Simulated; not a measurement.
# MoSe (Pm-3m) in the unnamed code: convergence with scf convergence dr2 threshold

Aim: find how far scf convergence dr2 threshold must go before the results for MoSe settle, at HSE06. This setting moves, with any that are tied to it; all else stays.

Program: the unnamed code. These are calculated values, not measurements. Logs are shortened: lines on timing, memory, paths and dates and some standing lists are left out, and cuts for length are marked.

## 1. The structure

The structure is cubic, space group Pm-3m (No. 221). Conventional cell: a = 3.500 Å, b = 3.500 Å, c = 3.500 Å, α = 90.00°, β = 90.00°, γ = 90.00°. Around Mo (site symmetry m-3m) lie 8 Se at 3.03 Å. Se (site symmetry m-3m) is surrounded by 8 Mo at 3.03 Å.

The cell was built by a generator and needn't be a form met in nature.

## 2. With scf convergence dr2 threshold 0.01

input.yaml reads:

```yaml
crystal:
  lattice:
    - [3.50022959, 0.0, 0.0]
    - [0.0, 3.50022959, 0.0]
    - [0.0, 0.0, 3.50022959]
  atoms:
    - { symbol: Mo, position: [0.0, 0.0, 0.0] }
    - { symbol: Se, position: [0.5, 0.5, 0.5] }
hamiltonian:
  xc: hse06
  pseudopotentials: { kind: paw }
kpoints:
  mp_grid: { grid: [4, 4, 4] }
scf:
  occupations: { method: methfessel_paxton, width: 0.05 }
  convergence: { dr2_threshold: 0.01 }
output:
  forces: true
  stress: true
  eigenvalues: true
```

Potentials or basis: unnamed-code PAW.

Launch:

```
$ dft run input.yaml --threads 2 --pin off --max-ram 5632MiB --backend cpu --events-out ev --progress --plain --runs-dir out
```

Wall time 10 s (2 threads of Arm Neoverse V1, shared host); peak memory 0.7 GiB.

Results:

- Free energy: -10426.2719 eV
- Pressure: -32.0 GPa
- Band gap on the k mesh: none (metal or under the smearing width)

## 3. With scf convergence dr2 threshold 0.001

Edit input.yaml of step 2 so:

```diff
@@ -15,3 +15,3 @@
   occupations: { method: methfessel_paxton, width: 0.05 }
-  convergence: { dr2_threshold: 0.01 }
+  convergence: { dr2_threshold: 0.001 }
 output:
```

Potentials or basis: unnamed-code PAW.

Launch:

```
$ dft run input.yaml --threads 2 --pin off --max-ram 5632MiB --backend cpu --events-out ev --progress --plain --runs-dir out
```

It took 10 s on 2 threads of Arm Neoverse V1, shared host; peak memory 0.71 GiB.

What came out:

```
Free energy            : -10426.2719 eV
Pressure               : -32.0 GPa
Band gap on the k mesh : none (metal or under the smearing width)
```

## 4. With scf convergence dr2 threshold 0.0001

Edit input.yaml of step 3 so:

```diff
@@ -15,3 +15,3 @@
   occupations: { method: methfessel_paxton, width: 0.05 }
-  convergence: { dr2_threshold: 0.001 }
+  convergence: { dr2_threshold: 0.0001 }
 output:
```

Launch:

```
$ dft run input.yaml --threads 2 --pin off --max-ram 5632MiB --backend cpu --events-out ev --progress --plain --runs-dir out
```

It took 10 s on 2 threads of Arm Neoverse V1, shared host; peak memory 0.7 GiB.

Results:

| Item | Value |
| --- | --- |
| Free energy | -10426.2719 eV |
| Pressure | -32.0 GPa |
| Band gap on the k mesh | none (metal or under the smearing width) |

## 5. With scf convergence dr2 threshold 1e-05

Edit input.yaml of step 4 so:

```diff
@@ -15,3 +15,3 @@
   occupations: { method: methfessel_paxton, width: 0.05 }
-  convergence: { dr2_threshold: 0.0001 }
+  convergence: { dr2_threshold: 1.0e-05 }
 output:
```

Launch:

```
$ dft run input.yaml --threads 2 --pin off --max-ram 5632MiB --backend cpu --events-out ev --progress --plain --runs-dir out
```

Run time: 10 s. Hardware: 2 threads of Arm Neoverse V1, shared host; peak memory 0.71 GiB.

Results:

- Free energy: -10426.2719 eV
- Pressure: -32.0 GPa
- Band gap on the k mesh: none (metal or under the smearing width)

## 6. With scf convergence dr2 threshold 1e-06

Edit input.yaml of step 5 so:

```diff
@@ -15,3 +15,3 @@
   occupations: { method: methfessel_paxton, width: 0.05 }
-  convergence: { dr2_threshold: 1.0e-05 }
+  convergence: { dr2_threshold: 1.0e-06 }
 output:
```

Potentials or basis: unnamed-code PAW.

Launch:

```
$ dft run input.yaml --threads 2 --pin off --max-ram 5632MiB --backend cpu --events-out ev --progress --plain --runs-dir out
```

It took 10 s on 2 threads of Arm Neoverse V1, shared host; peak memory 0.7 GiB.

The run converged. Its results:

```yaml
Free_energy: -10426.2719 eV
Pressure: -32.0 GPa
Band_gap_on_the_k_mesh: none (metal or under the smearing width)
```

## 7. With scf convergence dr2 threshold 1e-07

Edit input.yaml of step 6 so:

```diff
@@ -15,3 +15,3 @@
   occupations: { method: methfessel_paxton, width: 0.05 }
-  convergence: { dr2_threshold: 1.0e-06 }
+  convergence: { dr2_threshold: 1.0e-07 }
 output:
```

Launch:

```
$ dft run input.yaml --threads 2 --pin off --max-ram 5632MiB --backend cpu --events-out ev --progress --plain --runs-dir out
```

Wall time 10 s (2 threads of Arm Neoverse V1, shared host); peak memory 0.7 GiB.

The run converged. Its results:

* Free energy: -10426.2719 eV
* Pressure: -32.0 GPa
* Band gap on the k mesh: none (metal or under the smearing width)

## 8. With scf convergence dr2 threshold 1e-09

Edit input.yaml of step 7 so:

```diff
@@ -15,3 +15,3 @@
   occupations: { method: methfessel_paxton, width: 0.05 }
-  convergence: { dr2_threshold: 1.0e-07 }
+  convergence: { dr2_threshold: 1.0e-09 }
 output:
```

Launch:

```
$ dft run input.yaml --threads 2 --pin off --max-ram 5632MiB --backend cpu --events-out ev --progress --plain --runs-dir out
```

Wall time 10 s (2 threads of Arm Neoverse V1, shared host); peak memory 0.71 GiB.

It converged, with:

- Free energy: -10426.2719 eV
- Pressure: -32.0 GPa
- Band gap on the k mesh: none (metal or under the smearing width)

## 9. With scf convergence dr2 threshold 1e-11

Edit input.yaml of step 8 so:

```diff
@@ -15,3 +15,3 @@
   occupations: { method: methfessel_paxton, width: 0.05 }
-  convergence: { dr2_threshold: 1.0e-09 }
+  convergence: { dr2_threshold: 1.0e-11 }
 output:
```

Potentials or basis: unnamed-code PAW.

Launch:

```
$ dft run input.yaml --threads 2 --pin off --max-ram 5632MiB --backend cpu --events-out ev --progress --plain --runs-dir out
```

Output:

```text
Warning: output.stress: scf.exx.energy_threshold = 1e-6 eV is looser than the 2e-8 eV advised for a stress under a hybrid functional (1e-8 eV for each atom of the cell: 2). Every SCF of the exchange loop can meet its threshold on dr2 while the loop round them stops early: no threshold on dr2 bounds what that leaves in the stress. Set scf.exx.energy_threshold to 2e-8 eV or tighter. The threshold is the loop's pass mark: a loop that does not reach it within its budget of cycles ends unconverged, and scf.exx.energy_threshold's page has the law
Warning: RAYON_NUM_THREADS=2 ignored (pool sized by the plan → 2); use --threads N
Engine: dft, aarch64-unknown-linux-gnu
Pseudopotentials: kind: paw
Pseudopotential: Mo, paw, valence charge 14, recommended cutoff 420 eV (normal), Mo.paw
Pseudopotential: Se, paw, valence charge 16, recommended cutoff 420 eV (normal), Se.paw
Functional definition: HSE06
  parameter a = 0.25
  parameter omega = 0.11/bohr
  exchange = pbe_x - a*pbe_x_sr(omega) + a*exact_x_sr(omega)
  correlation = pbe_c
Crystal: 2 atoms, lattice volume = 42.883 Å³
Basis set: ecut = 420 eV, 847 PW (Γ), exchange–correlation on 48×48×48 points (8 copies of the dense FFT grid, shifted against one another)
Bands: 19, of which v1, the nominal top of the filled ones, is band 15 counted from 1 (14 counted from 0)
Symmetry: 48 space group operations
Space group: Pm-3m (ITA 221), of the structure as read, at distance tolerance 3.5e-5 Å
k-points: 10 of 64
Non-local potential: Mo, projectors of the file, l = 0: 3, l = 1: 2, l = 2: 2, l = 3: 1
Non-local potential: Se, projectors of the file, l = 0: 2, l = 1: 2, l = 2: 3, l = 3: 1
PAW form: soft (Blöchl's): semilocal exchange-correlation on the pseudo side does not see the compensation charge
PAW frozen core: Mo, regenerated for the run's functional, and the local potential with it (the file was generated under x = pbe(κ = 0.804, μ = 0.2195149727645171), c = pbe(β = 0.06672455060314922))
PAW frozen core: Se, regenerated for the run's functional, and the local potential with it (the file was generated under x = pbe(κ = 0.804, μ = 0.2195149727645171), c = pbe(β = 0.06672455060314922))
PAW one-centre angular grid: Mo, 590 points (default); XC on 64 Gauss nodes
PAW one-centre angular grid: Se, 590 points (default); XC on 64 Gauss nodes
Initial density: superposition of atomic densities (neutral atoms: chi_scale 0, normalization atom), corrected by the library's trained network
Initial wavefunctions: pseudopotential atomic-orbital guess
Functional: x = pbe(κ = 0.804, μ = 0.2195149727645171), c = pbe(β = 0.06672455060314922), warm-up for x = pbe(κ = 0.804, μ = 0.2195149727645171) + 0.25 (exact − pbe) at short range (hse, ω = 0.20786987370883472 Å⁻¹), c = pbe(β = 0.06672455060314922); HSE06 as pw.x's `hse` composes it (authors' and Libxc's form: `xc: wpbeh`)
SCF iter   1: F=—  HF=-10423.566408 eV  |F-HF|=—  |Δ(HF+E_count)|=         —  Δρ=6.73e-3  dr2=6.49e-3  ethr=1.77e-3  ⟨swp⟩=5.4  Hψ=682  notcnv=0
preconditioner: auto → none  [insulator: Δε(μ)=0.044 eV  Ē_g=6.275 eV  σ=0.050 eV  W_gap=0.56  n_scr=18 (ndim 8)  ℏωp=19.6 eV  f_vac=0.000  D(μ)=8.13/eV (n_scr^D=146)]
SCF iter   2: F=—  HF=-10423.566575 eV  |F-HF|=—  |Δ(HF+E_count)|=   1.67e-4  S|Δr|=    0.00e0  Δρ=3.38e-3  dr2=1.35e-3  ethr=2.16e-5  ⟨swp⟩=2.9  Hψ=380  notcnv=0
iter 3 solved again at ethr=9.01e-8 eV; its pass at ethr=4.51e-6 eV (dr2=2.70e-5 eV) is discarded
SCF iter   3: F=—  HF=-10423.566886 eV  |F-HF|=—  |Δ(HF+E_count)|=   3.11e-4  S|Δr|=    0.00e0  Δρ=4.44e-4  dr2=2.81e-5  ethr=9.01e-8  ⟨swp⟩=4.0  Hψ=823  notcnv=0
SCF iter   4: F=—  HF=-10423.566882 eV  |F-HF|=—  |Δ(HF+E_count)|=   3.90e-6  S|Δr|=    0.00e0  Δρ=5.79e-5  dr2=1.53e-6  ethr=9.01e-8  ⟨swp⟩=3.0  Hψ=450  notcnv=0
[... 34 lines left out ...]
SCF iter   8: F=—  HF=-10426.271899 eV  |F-HF|=—  |Δ(HF+E_count)|=  9.35e-10  S|Δr|=    0.00e0  Δρ=1.27e-7  dr2=1.68e-10  ethr=1.00e-12  ⟨swp⟩=3.2  Hψ=441  notcnv=0
Mixer restart at iter 8: flushing history
SCF iter   9: F=—  HF=-10426.271899 eV  |F-HF|=—  |Δ(HF+E_count)|=   1.30e-9  S|Δr|=    0.00e0  Δρ=4.61e-7  dr2=1.07e-10  ethr=1.00e-12  ⟨swp⟩=3.7  Hψ=403  notcnv=0
SCF iter  10: F=—  HF=-10426.271899 eV  |F-HF|=—  |Δ(HF+E_count)|=  4.18e-11  S|Δr|=    0.00e0  Δρ=3.88e-7  dr2=1.09e-10  ethr=1.00e-12  ⟨swp⟩=3.0  Hψ=402  notcnv=0
SCF iter  11: F=—  HF=-10426.271899 eV  |F-HF|=—  |Δ(HF+E_count)|=  7.28e-12  S|Δr|=    0.00e0  Δρ=2.49e-7  dr2=6.00e-11  ethr=1.00e-12  ⟨swp⟩=2.9  Hψ=360  notcnv=0
SCF iter  12: F=—  HF=-10426.271899 eV  |F-HF|=—  |Δ(HF+E_count)|=  1.27e-11  S|Δr|=    0.00e0  Δρ=1.08e-7  dr2=1.05e-11  ethr=1.00e-12  ⟨swp⟩=2.0  Hψ=340  notcnv=0
SCF iter  13: F=-10426.271899 eV  HF=-10426.271899 eV  |F-HF|=3.64e-12  |Δ(HF+E_count)|=  1.82e-12  S|Δr|=    0.00e0  Δρ=1.60e-8  dr2=1.85e-13  ethr=1.00e-12  ⟨swp⟩=2.0  Hψ=339  notcnv=0
SCF 3 converged in 13 iterations: F = -10426.271899 eV  dr2 = 1.85e-13
  Residual-converged pass: ⟨swp⟩=3.7  Hψ=494  notcnv=0  max |occ|·‖R‖ = 9.7e-9 eV (tolerance 1.0e-8 eV)  dr2=1.67e-13  dr2_onsite=6.11e-15  max |Δocc| = 4.6e-13
hybrid outer 2: dexx = +1.012e-6 eV, tail = 1.44e-8 eV, Δε = 2.20e-3 eV (about 7.26e-5 eV left of the loop's levels)
hybrid SCF converged: 2 outer / 22 inner (+8 warm-up), last move |dexx| = 1.01e-6 eV, tail = 1.44e-8 eV
Stability not checked: this state was not tested for a lower state beside it, because the functional holds exact exchange (a hybrid, or Hartree-Fock), whose exchange loop this test does not read (fock_operator; see scf.lower_state_search)
Free energy (F): -10426.271899 eV
Frozen-core exchange: fock
Harris-Foulkes:  -10426.271899 eV  (|F-HF|=3.64e-12)
Internal energy: -10426.270068 eV  (E = F + TS)
E sigma→0 (E₀):  -10426.271441 eV
Entropy (-TS):   -0.001830 eV (-0.915 meV/atom)
Fermi energy:    12.739290 eV
--- Per-component energies (eV) ---
  E_band       = -568.549077
  E_kinetic    = 546.186146
  E_local      = -3149.215283  (includes V_loc(G=0)·N_el)
  E_nonlocal   = -451.058447
  E_hartree    = 1402.562865
  E_xc         = -225.942293
  E_vxc        = -254.312255  (∫ρ·V_xc dr)
  E_exx        = -108.284941  (= α·E_x^exact, valence–valence)
  E_paw        = -5062.047555  (= ΣΔE_a)
  E_vpaw       = 151.295083  (= ΣTr[D̂ρ^β])
  E_aug_tail   = -0.000550  (compensation charges beyond the density's cutoff)
  E_ewald      = -3376.959786
  E_core_change = -1.510224  (= ΣΔE_core)
  E_smearing   = -0.001830  (= −TS)
  E_closure    = 0.000000  (closes the sum)
  Σ components = -10426.271899   (vs F -10426.271899, Δ=0.00e0)
--- Forces (eV/Å), atoms counted from 1 ---
  atom   1  Mo    -0.00000000     0.00000000     0.00000000
  atom   2  Se    -0.00000000     0.00000000     0.00000000
  max |Σ_I F_I| component: 1.35e-29 eV/Å
--- Stress (GPa, compression-positive) ---
      -31.984563       0.000000       0.000000
       -0.000000     -31.984563       0.000000
        0.000000       0.000000     -31.984563
  P = ⅓ Tr σ = -31.9846 GPa (-319.846 kbar)
--- Band table (eV; the first three rows and the last of 10) ---
  k-point 0: bands = ["-52.8563", "-40.1254", "-40.1254", "-40.1250", "-40.1250", "-40.1250", "-25.4270", "-25.4270", "-25.4270", "-3.3711", "10.0001", "10.0001", "10.6651", "10.6651", "10.6651", "13.3222", "13.3222", "13.3222", "13.8883"]
  k-point 1: bands = ["-52.8532", "-40.1254", "-40.1252", "-40.1252", "-40.1250", "-40.1246", "-25.4817", "-25.4222", "-25.4222", "-2.9174", "7.0844", "9.9767", "9.9767", "10.2436", "12.0327", "13.3985", "14.4346", "14.4346", "16.1918"]
  k-point 2: bands = ["-52.8502", "-40.1254", "-40.1254", "-40.1254", "-40.1250", "-40.1238", "-25.5375", "-25.4177", "-25.4177", "-2.3549", "5.2104", "9.4861", "9.4861", "10.5185", "13.4859", "13.9388", "15.6497", "15.6497", "17.1609"]
  k-point 9: bands = ["-52.8371", "-40.1259", "-40.1259", "-40.1259", "-40.1229", "-40.1229", "-25.5224", "-25.5224", "-25.5224", "-1.0465", "6.5425", "6.5425", "6.5425", "14.1745", "14.1745", "15.6290", "15.6290", "15.6290", "15.9447"]
```

It took 11 s on 2 threads of Arm Neoverse V1, shared host; peak memory 0.71 GiB.

What came out:

```
Free energy            : -10426.2719 eV
Pressure               : -32.0 GPa
Band gap on the k mesh : none (metal or under the smearing width)
```

## 10. The series at a glance

| scf convergence dr2 threshold | energy less the tightest run, at zero smearing (meV/atom) | SCF cycles | CPU time (s) | peak memory (GiB) |
| --- | --- | --- | --- | --- |
| 0.01 | 0.00 | 22 | 19 | 0.7 |
| 0.001 | 0.00 | 22 | 19 | 0.71 |
| 0.0001 | 0.00 | 22 | 19 | 0.7 |
| 1e-05 | 0.00 | 25 | 19 | 0.71 |
| 1e-06 | 0.00 | 22 | 19 | 0.7 |
| 1e-07 | 0.00 | 21 | 19 | 0.7 |
| 1e-09 | 0.00 | 23 | 19 | 0.71 |
| 1e-11 | 0.00 | 30 | 20 | 0.71 |

Against the tightest run, the energy stays within 1 meV/atom from 0.01 on. The tightest run that finished is the yardstick and may itself not be fully converged.

Caveats: all runs use coarse meshes; the pressure on the cell as given is tens of GPa; the PAW data sets come from PBE, with cores solved anew for the run's functional, which leaves a small shift of forces and pressure; the thresholds are loose for stress.
